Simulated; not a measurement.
# TiAu: the cost of one run

Method: DFT PBE, scalar-relativistic, plane waves, PAW.

## Step 1: Starting point

Symmetry: Pmma, No. 51, orthorhombic system. The conventional cell has a = 4.628 Å, b = 2.994 Å, c = 4.944 Å, α = 90.00°, β = 90.00°, γ = 90.00°. Around Ti (site symmetry mm2) lie 8 Au at 2.83 to 2.92 Å and 4 Ti at 2.96 to 2.99 Å. Around Au (site symmetry mm2) lie 8 Ti at 2.83 to 2.92 Å and 4 Au at 2.92 to 2.99 Å.

Structure file:

```cif
data_structure
_symmetry_space_group_name_H-M 'Pmma'
_symmetry_Int_Tables_number 51
_cell_length_a 4.6277
_cell_length_b 2.9936
_cell_length_c 4.9437
_cell_angle_alpha 90.000
_cell_angle_beta 90.000
_cell_angle_gamma 90.000
_cell_volume 68.49
loop_
_atom_site_label
_atom_site_type_symbol
_atom_site_symmetry_multiplicity
_atom_site_Wyckoff_symbol
_atom_site_fract_x
_atom_site_fract_y
_atom_site_fract_z
_atom_site_occupancy
Ti1 Ti 2 e 0.25000 0.00000 0.81330 1
Au1 Au 2 f 0.25000 0.50000 0.32013 1
```

An earlier run at PBE left this cell at 17.122 Å³/atom and -0.01 GPa (10×14×8 mesh).

## Step 2: Ferromagnetic, larger cell

input.yaml

```yaml
crystal:
  lattice:
    - [-4.6276878181, 0.0, 0.0]
    - [0.0, 0.0, -4.9437177141]
    - [0.0, -5.9871371399, 0.0]
  atoms:
    - { symbol: Ti, position: [-0.25, -0.8132961236, 0.0], spin: 1.0 }
    - { symbol: Ti, position: [-0.75, -0.1867038764, 0.0], spin: 1.0 }
    - { symbol: Au, position: [-0.25, -0.3201330414, -0.25] }
    - { symbol: Au, position: [-0.75, -0.6798669586, -0.25] }
    - { symbol: Ti, position: [-0.25, -0.8132961236, 0.5], spin: 1.0 }
    - { symbol: Ti, position: [-0.75, -0.1867038764, 0.5], spin: 1.0 }
    - { symbol: Au, position: [-0.25, -0.3201330414, 0.25] }
    - { symbol: Au, position: [-0.75, -0.6798669586, 0.25] }
basis:
  ecutwfc: 420
  ecutrho_ratio: 4
kpoints:
  mp_grid: { grid: [8, 6, 6] }
hamiltonian:
  xc: pbe
scf:
  occupations: { method: gaussian, width: 0.05 }
  lower_state_search: "off"
output:
  forces: true
  stress: true
  eigenvalues: true
  populations: true
magnetization:
  spin_polarized: true
```

Command:

```sh
dft run input.yaml --threads 8 --pin off --max-ram 22528MiB --backend cpu --events-out ev --progress --plain --runs-dir out
```

What time and memory should one allow on 8 threads of Intel Xeon Platinum 8259CL at 2.50GHz (Skylake/Cascade Lake), shared host?

About 24 s, with a peak of 1.6 GiB.
